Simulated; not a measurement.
# NdSb2: from a guess to a relaxed structure, part 3 of 3

The task: take a trial cell of NdSb2 to zero force and stress.

DFT PBE, scalar-relativistic, plane waves, PAW; 4f electrons in the core of a trivalent norm-conserving potential.

## 5. Final relaxation

The end of the coarse run is made exact in the group found at a tolerance of 0.06 Å and reduced to its primitive cell.

input.yaml

```yaml
crystal:
  lattice:
    - [6.243508223, 0.0, 0.0]
    - [0.0, 6.243508223, 0.0]
    - [0.0, 0.0, 3.0846521437]
  atoms:
    - { symbol: Nd, position: [0.0, 0.0, 0.5] }
    - { symbol: Sb, position: [0.5, 0.0, 0.5] }
    - { symbol: Sb, position: [0.0, 0.5, 0.5] }
basis:
  ecutwfc: 660
kpoints:
  mp_grid: { grid: [8, 8, 16] }
hamiltonian:
  xc: pbe
  pseudopotentials:
    kind: paw
    paw: { Nd: "pseudopotentials/pbe/nc/lanthanide_3plus/Nd.nc.paw" }
scf:
  occupations: { method: gaussian, width: 0.1 }
output:
  forces: true
  stress: true
  eigenvalues: true
  write_density: true
  write_potential: true
  elf: true
  volumetric_format: npy
relax:
  adjacent_minimum: "off"
  f_tol: 0.01
  max_steps: 80
  cell: { stress_tol: 0.05 }
```

On the command line:

```sh
$ dft run input.yaml --threads 1 --pin off --max-ram 2560MiB --backend cpu --events-out ev --progress --plain --runs-dir out
```

The log of the run:

```text
Warning: RAYON_NUM_THREADS=1 ignored (pool sized by the plan → 1); use --threads N
Nd: read from a norm-conserving record beside PAW files; such a site has no one-centre terms, and under a hybrid no exact exchange with its core (scaled_semilocal), whatever hamiltonian.pseudopotentials.frozen_core_exchange says
Engine: dft, aarch64-unknown-linux-gnu
Pseudopotentials: kind: paw
Pseudopotential: Nd, nc, valence charge 11, recommended cutoff 653.07327 eV (normal), <dir>
Pseudopotential: Sb, paw, valence charge 15, recommended cutoff 420 eV (normal), Sb.paw
Functional definition: PBE
  parameter kappa = 0.804
  parameter beta = 0.06672455060314922
  exchange = pbe_x(kappa = kappa, mu = beta*pi^2/3)
  correlation = pbe_c(beta = beta)
Crystal: 3 atoms, lattice volume = 120.244 Å³
Basis set: ecut = 660 eV, 4645 PW (Γ), exchange–correlation on 108×108×54 points (8 copies of the dense FFT grid, shifted against one another)
Bands: 25, of which v1, the nominal top of the filled ones, is band 21 counted from 1 (20 counted from 0)
Symmetry: 16 space group operations
Space group: P4/mmm (ITA 123), of the structure as read, at distance tolerance 4.9e-5 Å
k-points: 135 of 1024
Non-local potential: Nd, projectors of the file, l = 0: 2, l = 1: 2, l = 2: 2, l = 3: 1
Non-local potential: Sb, projectors of the file, l = 0: 2, l = 1: 2, l = 2: 2, l = 3: 2
PAW form: soft (Blöchl's): semilocal exchange-correlation on the pseudo side does not see the compensation charge
PAW one-centre angular grid: Sb, 590 points (default); XC on 64 Gauss nodes
Initial density: superposition of atomic densities (chi_scale 0.1, normalization cell, long waves kept (reshape's long-wave potential 0.01 eV rms))
Initial wavefunctions: pseudopotential atomic-orbital guess
Functional: x = pbe(κ = 0.804, μ = 0.2195149727645171), c = pbe(β = 0.06672455060314922)
SCF iter   1: F=—  HF=-14013.274608 eV  |F-HF|=—  |Δ(HF+E_count)|=         —  Δρ=6.94e-2  dr2=3.19e1  ethr=3.10e-3  ⟨swp⟩=6.2  Hψ=16465  notcnv=0
preconditioner: auto → LDOS  [metal: Δε(μ)=0.002 eV  Ē_g=5.110 eV  σ=0.100 eV  W_gap=0.01  n_scr=30 (ndim 8)  ℏωp=12.2 eV  f_vac=0.098  D(μ)=3.64/eV (n_scr^D=30)  β→1.0]
SCF iter   2: F=—  HF=-14008.745777 eV  |F-HF|=—  |Δ(HF+E_count)|=    4.53e0  Δρ=3.85e-2  dr2=2.85e0  ethr=3.10e-3  ⟨swp⟩=4.7  Hψ=9137  notcnv=0  defer=37
SCF iter   3: F=—  HF=-14008.480717 eV  |F-HF|=—  |Δ(HF+E_count)|=   2.65e-1  Δρ=1.04e-2  dr2=1.19e-1  ethr=3.10e-3  ⟨swp⟩=3.1  Hψ=8328  notcnv=0  defer=17
SCF iter   4: F=—  HF=-14008.494430 eV  |F-HF|=—  |Δ(HF+E_count)|=   1.37e-2  Δρ=4.40e-3  dr2=3.10e-2  ethr=2.91e-4  ⟨swp⟩=2.0  Hψ=6730  notcnv=0  defer=18
SCF iter   5: F=—  HF=-14008.486971 eV  |F-HF|=—  |Δ(HF+E_count)|=   7.46e-3  Δρ=1.08e-3  dr2=1.66e-3  ethr=7.55e-5  ⟨swp⟩=2.0  Hψ=5978  notcnv=0  defer=18
SCF iter   6: F=—  HF=-14008.487122 eV  |F-HF|=—  |Δ(HF+E_count)|=   1.51e-4  Δρ=3.25e-4  dr2=1.15e-4  ethr=4.05e-6  ⟨swp⟩=2.0  Hψ=5867  notcnv=0  defer=18
SCF iter   7: F=—  HF=-14008.487204 eV  |F-HF|=—  |Δ(HF+E_count)|=   8.30e-5  Δρ=1.35e-4  dr2=4.60e-5  ethr=2.80e-7  ⟨swp⟩=2.1  Hψ=5065  notcnv=0  defer=18
SCF iter   8: F=—  HF=-14008.487201 eV  |F-HF|=—  |Δ(HF+E_count)|=   3.76e-6  Δρ=3.80e-5  dr2=1.45e-6  ethr=1.12e-7  ⟨swp⟩=1.5  Hψ=3448  notcnv=0  defer=18
SCF iter   9: F=-14008.487202 eV  HF=-14008.487202 eV  |F-HF|=1.40e-7  |Δ(HF+E_count)|=   1.18e-6  Δρ=1.14e-5  dr2=6.34e-8  ethr=2.44e-10  ⟨swp⟩=10.7  Hψ=29898  notcnv=0
SCF 1 converged in 9 iterations: F = -14008.487202 eV  dr2 = 6.34e-8
relax step   1: F+E_penalty+E_count = -14008.48720202 eV  Δ(F+E_penalty+E_count) = +0.000e0 eV  max|allowed force component| = 5.128e-29 eV/Å  Δτ_max = 0.0000 Å  P = +0.628 GPa  Ω = 120.244 Å³  (9 SCF iters, dr2 threshold 1.00e-7 eV, accepted)
Crystal: 3 atoms, lattice volume = 122.555 Å³
Basis set: ecut = 660 eV, 4725 PW (Γ), exchange–correlation on 108×108×54 points (8 copies of the dense FFT grid, shifted against one another)
Initial density: handed on by an earlier stage of this run
Initial wavefunctions: those handed on with the density
iter 1 solved again at ethr=2.13e-4 eV; its pass at ethr=3.10e-3 eV (dr2=8.72e-2 eV) is discarded
SCF iter   1: F=—  HF=-14008.518305 eV  |F-HF|=—  |Δ(HF+E_count)|=         —  Δρ=4.19e-3  dr2=8.76e-2  ethr=2.13e-4  ⟨swp⟩=1.7  Hψ=20400  notcnv=0
preconditioner: auto → LDOS  [metal: Δε(μ)=0.006 eV  Ē_g=5.670 eV  σ=0.100 eV  W_gap=0.04  n_scr=30 (ndim 8)  ℏωp=12.1 eV  f_vac=0.116  D(μ)=3.17/eV (n_scr^D=14)  β→1.0]
SCF iter   2: F=—  HF=-14008.506583 eV  |F-HF|=—  |Δ(HF+E_count)|=   1.17e-2  Δρ=1.43e-3  dr2=5.90e-3  ethr=2.13e-4  ⟨swp⟩=2.0  Hψ=3989  notcnv=0
SCF iter   3: F=—  HF=-14008.508527 eV  |F-HF|=—  |Δ(HF+E_count)|=   1.94e-3  Δρ=7.85e-4  dr2=1.20e-3  ethr=1.44e-5  ⟨swp⟩=2.0  Hψ=4461  notcnv=0
SCF iter   4: F=—  HF=-14008.508583 eV  |F-HF|=—  |Δ(HF+E_count)|=   5.60e-5  Δρ=3.32e-4  dr2=1.42e-4  ethr=2.93e-6  ⟨swp⟩=1.4  Hψ=3499  notcnv=0
SCF iter   5: F=—  HF=-14008.508588 eV  |F-HF|=—  |Δ(HF+E_count)|=   5.10e-6  Δρ=1.04e-4  dr2=1.58e-5  ethr=3.46e-7  ⟨swp⟩=2.5  Hψ=6262  notcnv=0
SCF iter   6: F=—  HF=-14008.508595 eV  |F-HF|=—  |Δ(HF+E_count)|=   7.07e-6  Δρ=2.44e-5  dr2=4.85e-7  ethr=3.87e-8  ⟨swp⟩=2.5  Hψ=5504  notcnv=0
SCF iter   7: F=-14008.508596 eV  HF=-14008.508596 eV  |F-HF|=1.13e-8  |Δ(HF+E_count)|=   4.05e-7  Δρ=3.53e-6  dr2=1.13e-8  ethr=7.32e-10  ⟨swp⟩=12.6  Hψ=28609  notcnv=0
the search or the solves at the SCF's close seem to have found levels that the self-consistency loop had missed (the run counts 1). By its estimate they hold under 1e-12 electrons; where the run keeps them, the occupations were computed again with them
SCF 2 converged in 7 iterations: F = -14008.508596 eV  dr2 = 1.13e-8
relax step   2: F+E_penalty+E_count = -14008.50859559 eV  Δ(F+E_penalty+E_count) = -2.139e-2 eV  max|allowed force component| = 8.940e-29 eV/Å  Δτ_max = 0.0000 Å  P = +0.053 GPa  Ω = 122.555 Å³  energy of the carried Pulay correction = -2.113e-5 eV  (7 SCF iters, dr2 threshold 3.00e-7 eV, accepted)
Crystal: 3 atoms, lattice volume = 122.721 Å³
Basis set: ecut = 660 eV, 4737 PW (Γ), exchange–correlation on 108×108×54 points (8 copies of the dense FFT grid, shifted against one another)
iter 1 solved again at ethr=3.30e-5 eV; its pass at ethr=3.10e-3 eV (dr2=1.35e-2 eV) is discarded
SCF iter   1: F=—  HF=-14008.513467 eV  |F-HF|=—  |Δ(HF+E_count)|=         —  Δρ=1.94e-3  dr2=1.29e-2  ethr=3.30e-5  ⟨swp⟩=2.0  Hψ=20525  notcnv=0
preconditioner: auto → LDOS  [metal: Δε(μ)=0.010 eV  Ē_g=5.621 eV  σ=0.100 eV  W_gap=0.06  n_scr=30 (ndim 8)  ℏωp=12.1 eV  f_vac=0.112  D(μ)=3.46/eV (n_scr^D=22)  β→1.0]
SCF iter   2: F=—  HF=-14008.511020 eV  |F-HF|=—  |Δ(HF+E_count)|=   2.45e-3  Δρ=8.14e-4  dr2=7.39e-4  ethr=3.14e-5  ⟨swp⟩=1.4  Hψ=3466  notcnv=0
SCF iter   3: F=—  HF=-14008.511577 eV  |F-HF|=—  |Δ(HF+E_count)|=   5.57e-4  Δρ=5.14e-4  dr2=6.73e-4  ethr=1.80e-6  ⟨swp⟩=2.2  Hψ=5548  notcnv=0
SCF iter   4: F=—  HF=-14008.511539 eV  |F-HF|=—  |Δ(HF+E_count)|=   3.77e-5  Δρ=1.89e-4  dr2=3.31e-5  ethr=1.64e-6  ⟨swp⟩=1.0  Hψ=3382  notcnv=0
SCF iter   5: F=—  HF=-14008.511552 eV  |F-HF|=—  |Δ(HF+E_count)|=   1.28e-5  Δρ=8.62e-5  dr2=1.37e-5  ethr=8.06e-8  ⟨swp⟩=2.2  Hψ=6002  notcnv=0
SCF iter   6: F=—  HF=-14008.511554 eV  |F-HF|=—  |Δ(HF+E_count)|=   1.93e-6  Δρ=1.87e-5  dr2=3.02e-7  ethr=3.35e-8  ⟨swp⟩=2.9  Hψ=6179  notcnv=0
SCF iter   7: F=-14008.511554 eV  HF=-14008.511554 eV  |F-HF|=1.91e-8  |Δ(HF+E_count)|=   9.34e-8  Δρ=5.42e-6  dr2=3.02e-8  ethr=7.32e-10  ⟨swp⟩=12.2  Hψ=28009  notcnv=0
SCF 3 converged in 7 iterations: F = -14008.511554 eV  dr2 = 3.02e-8
relax step   3: F+E_penalty+E_count = -14008.51155397 eV  Δ(F+E_penalty+E_count) = -2.958e-3 eV  max|allowed force component| = 6.311e-30 eV/Å  Δτ_max = 0.0000 Å  P = +0.097 GPa  Ω = 122.721 Å³  energy of the carried Pulay correction = -2.232e-5 eV  (7 SCF iters, dr2 threshold 3.00e-7 eV, accepted)
Crystal: 3 atoms, lattice volume = 123.027 Å³
Basis set: ecut = 660 eV, 4749 PW (Γ), exchange–correlation on 108×108×54 points (8 copies of the dense FFT grid, shifted against one another)
iter 1 solved again at ethr=4.42e-7 eV; its pass at ethr=3.10e-3 eV (dr2=1.81e-4 eV) is discarded
SCF iter   1: F=—  HF=-14008.512031 eV  |F-HF|=—  |Δ(HF+E_count)|=         —  Δρ=3.00e-4  dr2=2.59e-4  ethr=4.42e-7  ⟨swp⟩=3.0  Hψ=20935  notcnv=0
preconditioner: auto → LDOS  [metal: Δε(μ)=0.017 eV  Ē_g=5.606 eV  σ=0.100 eV  W_gap=0.09  n_scr=30 (ndim 8)  ℏωp=12.1 eV  f_vac=0.114  D(μ)=3.52/eV (n_scr^D=30)  β→1.0]
SCF iter   2: F=—  HF=-14008.511957 eV  |F-HF|=—  |Δ(HF+E_count)|=   7.34e-5  Δρ=1.92e-4  dr2=1.14e-4  ethr=4.42e-7  ⟨swp⟩=2.0  Hψ=4272  notcnv=0
SCF iter   3: F=—  HF=-14008.511947 eV  |F-HF|=—  |Δ(HF+E_count)|=   1.04e-5  Δρ=9.06e-5  dr2=1.05e-5  ethr=2.79e-7  ⟨swp⟩=1.4  Hψ=3458  notcnv=0
SCF iter   4: F=—  HF=-14008.511946 eV  |F-HF|=—  |Δ(HF+E_count)|=   1.19e-6  Δρ=5.21e-5  dr2=6.18e-6  ethr=2.56e-8  ⟨swp⟩=2.4  Hψ=6004  notcnv=0
SCF iter   5: F=—  HF=-14008.511945 eV  |F-HF|=—  |Δ(HF+E_count)|=   2.96e-7  Δρ=2.17e-5  dr2=6.81e-7  ethr=1.51e-8  ⟨swp⟩=2.0  Hψ=5858  notcnv=0
SCF iter   6: F=-14008.511946 eV  HF=-14008.511946 eV  |F-HF|=1.91e-8  |Δ(HF+E_count)|=   1.93e-7  Δρ=6.52e-6  dr2=5.96e-8  ethr=2.35e-10  ⟨swp⟩=8.3  Hψ=26138  notcnv=0
SCF 4 converged in 6 iterations: F = -14008.511946 eV  dr2 = 5.96e-8
relax step   4: F+E_penalty+E_count = -14008.51194563 eV  Δ(F+E_penalty+E_count) = -3.917e-4 eV  max|allowed force component| = 1.357e-28 eV/Å  Δτ_max = 0.0000 Å  P = -0.008 GPa  Ω = 123.027 Å³  energy of the carried Pulay correction = -2.521e-5 eV  (6 SCF iters, dr2 threshold 9.63e-8 eV, accepted)
Initial wavefunctions: pseudopotential atomic-orbital guess (no wavefunctions were taken with the density)
iter 1 solved again at ethr=1.70e-7 eV; its pass at ethr=3.10e-3 eV (dr2=6.96e-5 eV) is discarded
SCF iter   1: F=—  HF=-14008.511890 eV  |F-HF|=—  |Δ(HF+E_count)|=         —  Δρ=9.49e-6  dr2=6.83e-8  ethr=1.70e-7  ⟨swp⟩=3.9  Hψ=26081  notcnv=0
preconditioner: auto → LDOS  [metal: Δε(μ)=0.017 eV  Ē_g=5.605 eV  σ=0.100 eV  W_gap=0.09  n_scr=30 (ndim 8)  ℏωp=12.1 eV  f_vac=0.114  D(μ)=3.52/eV (n_scr^D=30)  β→1.0]
SCF iter   2: F=—  HF=-14008.511970 eV  |F-HF|=—  |Δ(HF+E_count)|=   7.93e-5  Δρ=5.35e-6  dr2=3.39e-8  ethr=1.67e-10  ⟨swp⟩=3.3  Hψ=7976  notcnv=0
SCF iter   3: F=—  HF=-14008.511970 eV  |F-HF|=—  |Δ(HF+E_count)|=   9.99e-9  Δρ=2.31e-6  dr2=6.71e-9  ethr=8.26e-11  ⟨swp⟩=2.0  Hψ=6001  notcnv=0
SCF iter   4: F=—  HF=-14008.511970 eV  |F-HF|=—  |Δ(HF+E_count)|=   4.75e-9  Δρ=1.06e-6  dr2=9.32e-10  ethr=1.64e-11  ⟨swp⟩=2.1  Hψ=4709  notcnv=0
SCF iter   5: F=—  HF=-14008.511970 eV  |F-HF|=—  |Δ(HF+E_count)|=  2.73e-10  Δρ=3.78e-7  dr2=1.24e-10  ethr=2.27e-12  ⟨swp⟩=2.2  Hψ=6014  notcnv=0
SCF iter   6: F=—  HF=-14008.511970 eV  |F-HF|=—  |Δ(HF+E_count)|=  3.64e-11  Δρ=1.12e-7  dr2=3.02e-11  ethr=1.00e-12  ⟨swp⟩=7.2  Hψ=17564  notcnv=0
SCF iter   7: F=-14008.511970 eV  HF=-14008.511970 eV  |F-HF|=1.82e-12  |Δ(HF+E_count)|=  7.28e-12  Δρ=4.55e-8  dr2=2.11e-12  ethr=1.00e-12  ⟨swp⟩=6.0  Hψ=15567  notcnv=0
SCF 5 converged in 7 iterations: F = -14008.511970 eV  dr2 = 2.11e-12
relax step   5: F+E_penalty+E_count = -14008.51196979 eV  Δ(F+E_penalty+E_count) = -2.416e-5 eV  max|allowed force component| = 1.567e-28 eV/Å  Δτ_max = 0.0000 Å  P = -0.008 GPa  Ω = 123.027 Å³  stress off target by 1.21e-2 GPa  SCF on the basis re-selected at this cell (its energy is not comparable with the rows above)  (7 SCF iters)
basis re-selected at this cell: Δ(F+E_penalty+E_count) = -2.416e-5 eV, ΔP = +0.000 GPa vs the last step (what re-selecting the basis moved, of the pressure what is left beyond the Pulay correction that the steps carried, after the strain that the cell walked since its last selection, with what the two solves' SCF thresholds leave and, on support functions, any second-order correction that the steps lacked; it is no measure of the basis error at this ecutwfc). This SCF's stress stands 1.21e-2 GPa from its target on what of the cell is left free (relax.cell.stress_tol is 5.00e-2 GPa) and its largest allowed force component is 1.57e-28 eV/Å (relax.f_tol is 1.00e-2 eV/Å): within both
SCF converged after 7 iterations
Free energy (F): -14008.511970 eV
Harris-Foulkes:  -14008.511970 eV  (|F-HF|=1.82e-12)
Internal energy: -14008.494379 eV  (E = F + TS)
E sigma→0 (E₀):  -14008.503174 eV
Entropy (-TS):   -0.017591 eV (-5.864 meV/atom)
Fermi energy:    6.400880 eV
--- Per-component energies (eV) ---
  E_band       = -543.017381
  E_kinetic    = 653.355524
  E_local      = -4573.735585  (includes V_loc(G=0)·N_el)
  E_nonlocal   = 776.352172
  E_hartree    = 1979.795263
  E_xc         = -529.724830
  E_vxc        = -370.070737  (∫ρ·V_xc dr)
  E_paw        = -9150.443611  (= ΣΔE_a)
  E_vpaw       = -988.509209  (= ΣTr[D̂ρ^β])
  E_aug_tail   = -0.000000  (compensation charges beyond the density's cutoff)
  E_ewald      = -3164.093312
  E_smearing   = -0.017591  (= −TS)
  E_closure    = 0.000000  (closes the sum)
  Σ components = -14008.511970   (vs F -14008.511970, Δ=0.00e0)
--- Forces (eV/Å), atoms counted from 1 ---
  atom   1  Nd    -0.00000000    -0.00000000    -0.00000000
  atom   2  Sb    -0.00000000    -0.00000000     0.00000000
  atom   3  Sb    -0.00000000    -0.00000000     0.00000000
  max |Σ_I F_I| component: 8.68e-28 eV/Å
--- Stress (GPa, compression-positive) ---
       -0.006264      -0.000000      -0.000000
       -0.000000      -0.006264      -0.000000
       -0.000000      -0.000000      -0.012118
  P = ⅓ Tr σ = -0.0082 GPa (-0.082 kbar)
--- Band table (eV; the first three rows and the last of 135) ---
  k-point 0: bands = ["-31.4840", "-22.1914", "-22.1902", "-22.1082", "-22.1082", "-22.0094", "-22.0072", "-22.0067", "-22.0067", "-22.0067", "-22.0015", "-12.6354", "-12.6354", "-11.8181", "-3.3815", "-2.8838", "4.4534", "4.4534", "5.5605", "6.1802", "6.1802", "7.2770", "9.2320", "9.5491", "10.1762"]
  k-point 1: bands = ["-31.4765", "-22.1870", "-22.1857", "-22.1096", "-22.1096", "-22.0090", "-22.0082", "-22.0082", "-22.0067", "-22.0066", "-22.0014", "-12.6269", "-12.6269", "-11.8941", "-3.3276", "-2.8313", "4.4961", "4.4961", "5.7571", "6.2264", "6.2264", "7.3178", "9.2364", "9.5725", "10.2308"]
  k-point 2: bands = ["-31.4550", "-22.1744", "-22.1732", "-22.1136", "-22.1136", "-22.0124", "-22.0124", "-22.0075", "-22.0061", "-22.0052", "-22.0010", "-12.6024", "-12.6024", "-12.1046", "-3.1672", "-2.6749", "4.6215", "4.6215", "6.2961", "6.3618", "6.3618", "7.4382", "9.1311", "9.3291", "9.8978"]
  k-point 134: bands = ["-31.2803", "-22.1455", "-22.1446", "-22.0850", "-22.0850", "-22.0459", "-22.0444", "-22.0009", "-22.0009", "-21.9887", "-21.9887", "-13.5365", "-12.3981", "-12.3981", "-0.4874", "-0.4874", "2.9217", "2.9217", "4.7662", "5.4444", "5.6848", "7.6804", "7.6804", "8.5719", "9.3220"]
--- Relaxed structure (4 steps of the walk, 4 accepted, 1 SCFs on fresh bases) ---
  F+E_penalty+E_count = -14008.51196979 eV   max|allowed force component| = 1.567e-28 eV/Å   (the final SCF, on the basis selected at the relaxed cell)
  cell:  # Å, volume = 123.0268 Å³
    - [6.218344615929501, 2.1316833976305408e-34, 0.0]
    - [2.1316833976305408e-34, 6.218344615929501, 0.0]
    - [0.0, 0.0, 3.1816334054940225]
  atoms:
    - { symbol: Nd, position: [-1.3640122137526827e-34, -2.5103287208345897e-36, 0.5000000000000001] }
    - { symbol: Sb, position: [0.5, 2.0504364991776933e-35, 0.5000000000000001] }
    - { symbol: Sb, position: [1.3399130580326709e-34, 0.5, 0.5000000000000001] }
```

It took 5.1 min on 1 thread of Arm Neoverse V1, shared host; peak memory 0.84 GiB.

Step by step:

```csv
step,E - E(step 1) (eV/cell),largest force component (eV/Å),pressure (GPa),volume (Å³)
1,0.0000,0.0000,0.63,120.24
2,-0.0214,0.0000,0.05,122.55
3,-0.0244,0.0000,0.10,122.72
4,-0.0247,0.0000,-0.01,123.03
5,-0.0248,0.0000,-0.01,123.03
```

Step 1 is the start. Step 5 repeats the geometry before it on a plane-wave basis chosen anew for that cell, so its energy need not be comparable with the rows above.

|  | before | after | change |
| --- | --- | --- | --- |
| a (Å) | 6.244 | 6.218 | -0.4 % |
| b (Å) | 6.244 | 6.218 | -0.4 % |
| c (Å) | 3.085 | 3.182 | +3.1 % |
| volume (Å³/atom) | 40.08 | 41.01 | +2.3 % |
| shortest distance (Å) | 3.085 | 3.109 | +0.8 % |
| space group (0.01 Å) | P4/mmm | P4/mmm | same |

Forces and stress were held to the start's 16 operations: a distortion of lower symmetry was not tested.

Density in a lattice plane of the grid's cell (edges 6.22 and 6.22 Å, at 0.500 of the third edge), which holds Nd and Sb.

Ten even steps from '0' (0.00 e/Å³) to '9' (23.09 e/Å³):
```
000000000013531000000000
000000000000100000000000
000000000000000000000000
000000000000000000000000
000000000000000000000000
000000000000000000000000
000000000000000000000000
100000000000000000000000
531000000000000000000013
962000000000000000000026
531000000000000000000013
100000000000000000000000
000000000000000000000000
000000000000000000000000
000000000000000000000000
000000000000000000000000
000000000000000000000000
000000000000100000000000
000000000013531000000000
000000000026962000000000
```
Columns run along the first of these edges and rows up along the second, over one cell in 24 and 20 even steps from the bottom left corner. Atoms in the plane (fractional): Nd at (1.00, 1.00), Sb at (0.50, 0.00), Sb at (0.00, 0.50).

ELF in the same plane.

Values, 12 rows by 12 columns:
```
0.70 0.85 0.41 0.35 0.57 0.27 0.09 0.27 0.57 0.35 0.41 0.85
0.63 0.41 0.10 0.27 0.65 0.49 0.41 0.49 0.65 0.27 0.10 0.41
0.37 0.35 0.27 0.19 0.36 0.55 0.57 0.55 0.36 0.19 0.27 0.35
0.50 0.57 0.65 0.36 0.13 0.16 0.23 0.16 0.13 0.36 0.65 0.57
0.08 0.27 0.49 0.55 0.16 0.03 0.02 0.03 0.16 0.55 0.49 0.27
0.00 0.09 0.41 0.57 0.23 0.02 0.01 0.02 0.23 0.57 0.41 0.09
0.08 0.27 0.49 0.55 0.16 0.03 0.02 0.03 0.16 0.55 0.49 0.27
0.50 0.57 0.65 0.36 0.13 0.16 0.23 0.16 0.13 0.36 0.65 0.57
0.37 0.35 0.27 0.19 0.36 0.55 0.57 0.55 0.36 0.19 0.27 0.35
0.63 0.41 0.10 0.27 0.65 0.49 0.41 0.49 0.65 0.27 0.10 0.41
0.70 0.85 0.41 0.35 0.57 0.27 0.09 0.27 0.57 0.35 0.41 0.85
0.05 0.70 0.63 0.37 0.50 0.08 0.00 0.08 0.50 0.37 0.63 0.70
```
Columns run along the first of these edges and rows up along the second, over one cell in 12 and 12 even steps from the bottom left corner. Atoms in the plane (fractional): Nd at (1.00, 1.00), Sb at (0.50, 0.00), Sb at (0.00, 0.50).

Both are smooth fields of the valence electrons: close to the nuclei they are not physical.

The highest ELF values outside the cores: 0.68 beside Sb, off the lines to its neighbours, 1.4 Å from Sb.

## 6. Results

This closing draws on all 3 parts. Changes of volume or cell count from the first structure of part 1.

| quantity | value |
| --- | --- |
| symmetry at the end (tolerance 0.05 Å) | space group P4/mmm (No. 123) |
| conventional cell | a = 6.218 Å, b = 6.218 Å, c = 3.182 Å, α = 90.00°, β = 90.00°, γ = 90.00° |
| volume | 41.01 Å³/atom |
| energy over the elements | +0.15 eV/atom |
| gap on the mesh | none (metal) |

In words: The space group P4/mmm (No. 123) is kept, and the volume per atom grows by 28.9 % from the first guess. The formation energy is positive, so the separate elements lie lower. No finished test with a distortion of lower symmetry is shown, so the end may be a saddle point. Unless an input says otherwise, spin-orbit coupling is left out for Nd, Sb. The lanthanide's 4f electrons sit in the core of its potential, so it is trivalent by construction and shows no f bands or moments.

